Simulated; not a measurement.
# Ti2TeAs2: from a guess to a relaxed structure, part 4 of 4

Where does this trial cell of Ti2TeAs2 go when cell and atoms are let free?

DFT PBE, scalar-relativistic, plane waves, PAW. The steps go on from the part before.

### Step 6. Variant: mp_grid.grid [6, 6, 4], lower_state_search light

File input.yaml:

```yaml
crystal:
  lattice:
    - [5.3105234581, 0.0, 0.0]
    - [-2.655261729, 4.5990482221, 0.0]
    - [0.0, 0.0, 5.010967224]
  atoms:
    - { symbol: Ti, position: [0.3333333333, 0.6666666667, 0.5], spin: 1.05 }
    - { symbol: Ti, position: [0.6666666667, 0.3333333333, 0.5], spin: 1.05 }
    - { symbol: Te, position: [0.0, 0.0, 0.0] }
    - { symbol: As, position: [0.3333333333, 0.6666666667, 0.0] }
    - { symbol: As, position: [0.6666666667, 0.3333333333, 0.0] }
basis:
  ecutwfc: 420
kpoints:
  mp_grid: { grid: [6, 6, 4] }
hamiltonian:
  xc: pbe
scf:
  occupations: { method: gaussian, width: 0.1 }
  lower_state_search: light
output:
  forces: true
  eigenvalues: true
  stress: true
magnetization:
  spin_polarized: true
```

Run with:

```console
> dft run input.yaml --threads 1 --pin off --max-ram 2560MiB --backend cpu --events-out ev --progress --plain --runs-dir out
```

What it wrote:

```text
Warning: RAYON_NUM_THREADS=1 ignored (pool sized by the plan → 1); use --threads N
Engine: dft, aarch64-unknown-linux-gnu
Pseudopotentials: kind: paw
Pseudopotential: Ti, paw, valence charge 12, recommended cutoff 420 eV (normal), Ti.paw
Pseudopotential: Te, paw, valence charge 16, recommended cutoff 420 eV (normal), Te.paw
Pseudopotential: As, paw, valence charge 15, recommended cutoff 420 eV (normal), As.paw
Functional definition: PBE
  parameter kappa = 0.804
  parameter beta = 0.06672455060314922
  exchange = pbe_x(kappa = kappa, mu = beta*pi^2/3)
  correlation = pbe_c(beta = beta)
Crystal: 5 atoms, lattice volume = 122.385 Å³
Basis set: ecut = 420 eV, 2387 PW (Γ), exchange–correlation on 72×72×72 points (8 copies of the dense FFT grid, shifted against one another)
Bands: 44, of which v1, the nominal top of the filled ones, is band 35 counted from 1 (34 counted from 0)
Symmetry: 24 space group operations
Space group: P6/mmm (ITA 191), of the structure as read, at distance tolerance 5.0e-5 Å
Magnetic group: BNS 191.233 (UNI 1463), of the structure as read, at distance tolerance 5.0e-5 Å
k-points: 21 of 144
Non-local potential: Ti, projectors of the file, l = 0: 3, l = 1: 2, l = 2: 3, l = 3: 1
Non-local potential: Te, projectors of the file, l = 0: 2, l = 1: 2, l = 2: 2, l = 3: 2
Non-local potential: As, projectors of the file, l = 0: 2, l = 1: 2, l = 2: 3, l = 3: 1
PAW form: soft (Blöchl's): semilocal exchange-correlation on the pseudo side does not see the compensation charge
PAW one-centre angular grid: Ti, 590 points (default); XC on 64 Gauss nodes
PAW one-centre angular grid: Te, 590 points (default); XC on 64 Gauss nodes
PAW one-centre angular grid: As, 590 points (default); XC on 64 Gauss nodes
Initial density: superposition of atomic densities (chi_scale 0.1, normalization cell)
Starting moments: Σ|m| = 2.1 μB on 2 of 5 sites
Initial wavefunctions: pseudopotential atomic-orbital guess
Functional: x = pbe(κ = 0.804, μ = 0.2195149727645171), c = pbe(β = 0.06672455060314922)
SCF iter   1: F=—  HF=-21689.103398 eV  |F-HF|=—  |Δ(HF+E_count)|=         —  Δρ=2.00e-2 (↑2.00e-2 ↓1.93e-2)  dr2=2.47e0  dr2_m=1.19e-1  M=1.630 μB ∫|m|=1.770 μB  β_m=0.30  ethr=3.10e-3  ⟨swp⟩=6.1  Hψ=6789  notcnv=0
Mixer restart at iter 1: flushing history
preconditioner: auto → Kerker (q_TF=auto, 2.486 Å⁻¹)  [metal: Δε(μ)=0.002 eV  Ē_g=6.032 eV  σ=0.100 eV  W_gap=0.01  n_scr=26 (ndim 8)  ℏωp=16.4 eV  f_vac=0.004  D(μ)=6.84/eV (n_scr^D=70)]
spin=Collinear: Kerker preconditioning applied to the charge; magnetization (m = ρ↑ − ρ↓) channel mixes plain (no charge-response kernel on spin).
SCF iter   2: F=—  HF=-21689.038087 eV  |F-HF|=—  |Δ(HF+E_count)|=   6.53e-2  Δρ=1.49e-2 (↑1.46e-2 ↓1.49e-2)  dr2=1.58e0  dr2_m=5.35e-2  M=1.684 μB ∫|m|=1.829 μB  β_m=0.65  ethr=3.10e-3  ⟨swp⟩=1.1  Hψ=2188  notcnv=0  defer=3
SCF iter   3: F=—  HF=-21688.932426 eV  |F-HF|=—  |Δ(HF+E_count)|=   1.06e-1  Δρ=4.18e-3 (↑3.67e-3 ↓4.18e-3)  dr2=5.92e-2  dr2_m=7.03e-3  M=2.000 μB ∫|m|=2.131 μB  β_m=0.66  ethr=2.25e-3  ⟨swp⟩=2.7  Hψ=2665  notcnv=0  defer=89
SCF iter   4: F=—  HF=-21688.953475 eV  |F-HF|=—  |Δ(HF+E_count)|=   2.10e-2  Δρ=5.23e-3 (↑4.48e-3 ↓5.23e-3)  dr2=1.71e-2  dr2_m=2.41e-2  M=2.310 μB ∫|m|=2.437 μB  β_m=0.83  ethr=8.46e-5  ⟨swp⟩=2.3  Hψ=3682  notcnv=0  defer=73
SCF iter   5: F=—  HF=-21688.974275 eV  |F-HF|=—  |Δ(HF+E_count)|=   2.08e-2  Δρ=4.63e-3 (↑4.52e-3 ↓4.63e-3)  dr2=1.28e-2  dr2_m=2.24e-2  M=2.616 μB ∫|m|=2.740 μB  β_m=0.92  ethr=2.45e-5  ⟨swp⟩=2.5  Hψ=3168  notcnv=0  defer=73
SCF iter   6: F=—  HF=-21688.981409 eV  |F-HF|=—  |Δ(HF+E_count)|=   7.13e-3  Δρ=2.13e-3 (↑2.13e-3 ↓1.92e-3)  dr2=4.06e-3  dr2_m=4.06e-3  M=2.918 μB ∫|m|=3.042 μB  β_m=0.96  ethr=1.83e-5  ⟨swp⟩=2.0  Hψ=3128  notcnv=0  defer=73
SCF iter   7: F=—  HF=-21688.982657 eV  |F-HF|=—  |Δ(HF+E_count)|=   1.25e-3  Δρ=9.20e-4 (↑6.78e-4 ↓9.20e-4)  dr2=2.03e-3  dr2_m=4.28e-4  M=3.221 μB ∫|m|=3.347 μB  β_m=0.98  ethr=5.80e-6  ⟨swp⟩=2.1  Hψ=3221  notcnv=0  defer=70
SCF iter   8: F=—  HF=-21688.982450 eV  |F-HF|=—  |Δ(HF+E_count)|=   2.07e-4  Δρ=5.46e-4 (↑2.36e-4 ↓5.46e-4)  dr2=9.92e-4  dr2_m=1.08e-4  M=3.163 μB ∫|m|=3.289 μB  β_m=0.99  ethr=2.90e-6  ⟨swp⟩=2.1  Hψ=3260  notcnv=0  defer=62
SCF iter   9: F=—  HF=-21688.982562 eV  |F-HF|=—  |Δ(HF+E_count)|=   1.12e-4  Δρ=2.27e-4 (↑1.40e-4 ↓2.27e-4)  dr2=1.76e-4  dr2_m=2.68e-5  M=3.198 μB ∫|m|=3.325 μB  β_m=0.88  ethr=1.42e-6  ⟨swp⟩=2.0  Hψ=2181  notcnv=0  defer=62
SCF iter  10: F=—  HF=-21688.982565 eV  |F-HF|=—  |Δ(HF+E_count)|=   2.40e-6  Δρ=7.23e-5 (↑5.66e-5 ↓7.23e-5)  dr2=3.43e-5  dr2_m=2.32e-6  M=3.218 μB ∫|m|=3.346 μB  β_m=0.80  ethr=2.51e-7  ⟨swp⟩=2.0  Hψ=3251  notcnv=0  defer=62
SCF iter  11: F=—  HF=-21688.982558 eV  |F-HF|=—  |Δ(HF+E_count)|=   6.25e-6  Δρ=3.81e-5 (↑2.52e-5 ↓3.81e-5)  dr2=2.57e-6  dr2_m=8.85e-7  M=3.227 μB ∫|m|=3.355 μB  β_m=0.90  ethr=4.91e-8  ⟨swp⟩=2.0  Hψ=3253  notcnv=0  defer=62
SCF iter  12: F=—  HF=-21688.982560 eV  |F-HF|=—  |Δ(HF+E_count)|=   1.89e-6  Δρ=2.48e-5 (↑1.33e-5 ↓2.48e-5)  dr2=1.05e-6  dr2_m=3.55e-7  M=3.224 μB ∫|m|=3.352 μB  β_m=0.95  ethr=3.67e-9  ⟨swp⟩=2.0  Hψ=2301  notcnv=0  defer=62
SCF iter  13: F=—  HF=-21688.982561 eV  |F-HF|=—  |Δ(HF+E_count)|=   4.75e-7  Δρ=5.93e-6 (↑4.80e-6 ↓5.93e-6)  dr2=2.47e-8  dr2_m=2.97e-8  M=3.221 μB ∫|m|=3.349 μB  β_m=0.91  ethr=1.50e-9  ⟨swp⟩=2.0  Hψ=2296  notcnv=0  defer=62
SCF iter  14: F=-21688.982561 eV  HF=-21688.982561 eV  |F-HF|=2.29e-10  |Δ(HF+E_count)|=   3.97e-9  Δρ=5.95e-7 (↑5.95e-7 ↓4.50e-7)  dr2=1.44e-9  dr2_m=1.04e-10  M=3.220 μB ∫|m|=3.349 μB  ethr=3.53e-11  ⟨swp⟩=7.4  Hψ=7587  notcnv=0
SCF 1 converged in 14 iterations: F = -21688.982561 eV  dr2 = 1.44e-9
SCF converged after 14 iterations
Magnetization: 3.2202 μB (36.6101 up, 33.3899 down)
Absolute magnetization: 3.3479 μB (∫|ρ↑−ρ↓|, with the PAW one-centre terms)
Spin contamination: 0.0721 ħ² per cell (⟨S²⟩ above its minimum at these occupations)
Per-site moments (μB) at R_I (Å): [(1.0425663244015755, 1.03351198995), (1.0425663244015755, 1.03351198995), (0.014632529781703365, 1.2647382610785705), (-0.010126075005520478, 1.03351198995), (-0.010126075005520584, 1.03351198995)]
Free energy (F): -21688.982561 eV
Harris-Foulkes:  -21688.982561 eV  (|F-HF|=2.29e-10)
Internal energy: -21688.949676 eV  (E = F + TS)
E sigma→0 (E₀):  -21688.966118 eV
Entropy (-TS):   -0.032885 eV (-6.577 meV/atom)
Fermi energy:    9.973204 eV
--- Per-component energies (eV) ---
  E_band       = -1134.267419
  E_kinetic    = 927.618315
  E_local      = -7040.817591  (includes V_loc(G=0)·N_el)
  E_nonlocal   = -1631.460861
  E_hartree    = 3685.121622
  E_xc         = -475.194460
  E_vxc        = -503.058954  (∫ρ·V_xc dr)
  E_paw        = -10427.651793  (= ΣΔE_a)
  E_vpaw       = -256.791316  (= ΣTr[D̂ρ^β])
  E_aug_tail   = 0.000069  (compensation charges beyond the density's cutoff)
  E_ewald      = -6726.564977
  E_smearing   = -0.032885  (= −TS)
  E_closure    = -0.000000  (closes the sum)
  Σ components = -21688.982561   (vs F -21688.982561, Δ=0.00e0)
--- Forces (eV/Å), atoms counted from 1 ---
  atom   1  Ti    -0.00000000     0.00000000     0.00000000
  atom   2  Ti     0.00000000    -0.00000000     0.00000000
  atom   3  Te    -0.00000000     0.00000000     0.00000000
  atom   4  As     0.00000000    -0.00000000     0.00000000
  atom   5  As     0.00000000     0.00000000     0.00000000
  max |Σ_I F_I| component: 3.59e-17 eV/Å
--- Stress (GPa, compression-positive) ---
       -0.466720      -0.000000       0.000000
       -0.000000      -0.466720       0.000000
        0.000000       0.000000       0.415607
  P = ⅓ Tr σ = -0.1726 GPa (-1.726 kbar)
--- Band table (eV; the first three rows and the last of 42) ---
  k-point 0 ↑: bands = ["-47.7570", "-47.7247", "-27.6407", "-27.6407", "-27.5237", "-27.5237", "-27.4893", "-25.9098", "-25.9098", "-25.9009", "-25.9009", "-25.7500", "-25.7500", "-25.7446", "-25.7446", "-25.7191", "-25.7082", "-24.1671", "-24.1671", "-24.0242", "-24.0242", "-23.9182", "-23.8840", "-3.5774", "0.3665", "0.4900", "5.7173", "5.7173", "5.8436", "6.1851", "6.1851", "7.5150", "9.3106", "9.3106", "9.5088", "9.7711", "9.8088", "9.8088", "10.1367", "10.1367", "10.4611", "10.4611", "11.3709", "11.6030"]
  k-point 1 ↑: bands = ["-47.7569", "-47.7246", "-27.6407", "-27.6407", "-27.5237", "-27.5237", "-27.4892", "-25.9098", "-25.9098", "-25.9009", "-25.9009", "-25.7506", "-25.7506", "-25.7451", "-25.7451", "-25.7329", "-25.7219", "-24.1662", "-24.1662", "-24.0235", "-24.0235", "-23.9037", "-23.8691", "-3.4701", "0.5665", "0.5861", "4.6870", "5.7484", "5.7484", "6.0360", "6.0360", "7.8989", "7.9677", "9.3598", "9.3598", "9.5559", "9.7668", "9.7668", "10.2829", "10.2829", "10.7572", "10.7572", "12.8714", "12.9901"]
  k-point 2 ↑: bands = ["-47.7568", "-47.7245", "-27.6407", "-27.6407", "-27.5237", "-27.5237", "-27.4891", "-25.9098", "-25.9098", "-25.9009", "-25.9009", "-25.7513", "-25.7513", "-25.7464", "-25.7456", "-25.7456", "-25.7354", "-24.1652", "-24.1652", "-24.0228", "-24.0228", "-23.8895", "-23.8544", "-3.3561", "0.6986", "0.7955", "3.9395", "5.7802", "5.7802", "5.9058", "5.9058", "6.9920", "7.5675", "9.3801", "9.3801", "9.5667", "9.5667", "9.8906", "10.8634", "10.8634", "10.9652", "10.9652", "13.2699", "13.2700"]
  k-point 20 ↓: bands = ["-46.6678", "-46.6678", "-27.6320", "-27.6320", "-27.5233", "-27.5233", "-27.4913", "-25.9185", "-25.9080", "-25.9080", "-25.8974", "-25.7527", "-25.7494", "-25.7494", "-25.7461", "-25.7359", "-25.7359", "-23.0442", "-23.0442", "-22.9797", "-22.8966", "-22.8966", "-22.8130", "-1.6852", "-1.1117", "-1.1117", "5.9850", "5.9850", "6.5219", "6.5219", "6.6681", "6.7794", "10.0138", "10.0138", "10.3745", "10.7034", "11.0100", "11.0100", "11.5633", "11.5633", "11.6623", "12.6881", "13.1603", "13.1603"]
```

Wall time 22 s (1 thread of Arm Neoverse V1, shared host); peak memory 0.52 GiB.

```tsv
run	ending	energy change	pressure (GPa)	gap (eV)	abs. moment (μB)	force (eV/Å)	cycles	time
step 5	converged	0	0.0	0.00	3.46	0.00	-	6.9 min
variant	converged	+0.9 meV/atom	-0.2	0.00	3.35	0.00	14	22 s
```


### Step 7. Summary of results

What follows sums up all 4 parts. Changes of volume or cell count from the first structure of part 1.

| quantity | value |
| --- | --- |
| symmetry at the end (tolerance 0.05 Å) | space group P6/mmm (No. 191) |
| conventional cell | a = 5.311 Å, b = 5.311 Å, c = 5.011 Å, α = 90.00°, β = 90.00°, γ = 120.00° |
| volume | 24.48 Å³/atom |
| energy over the elements | +0.52 eV/atom |
| gap on the mesh | none (metal) |
| total moment | 3.24 μB/cell |

**Reading.** The space group P6/mmm (No. 191) is kept, and the volume per atom grows by 14.2 % from the first guess. With a positive formation energy it can't be a ground state. No finished test with a distortion of lower symmetry is shown, so the end may be a saddle point. The runs treat Te without spin-orbit coupling. Other magnetic orders were not searched.
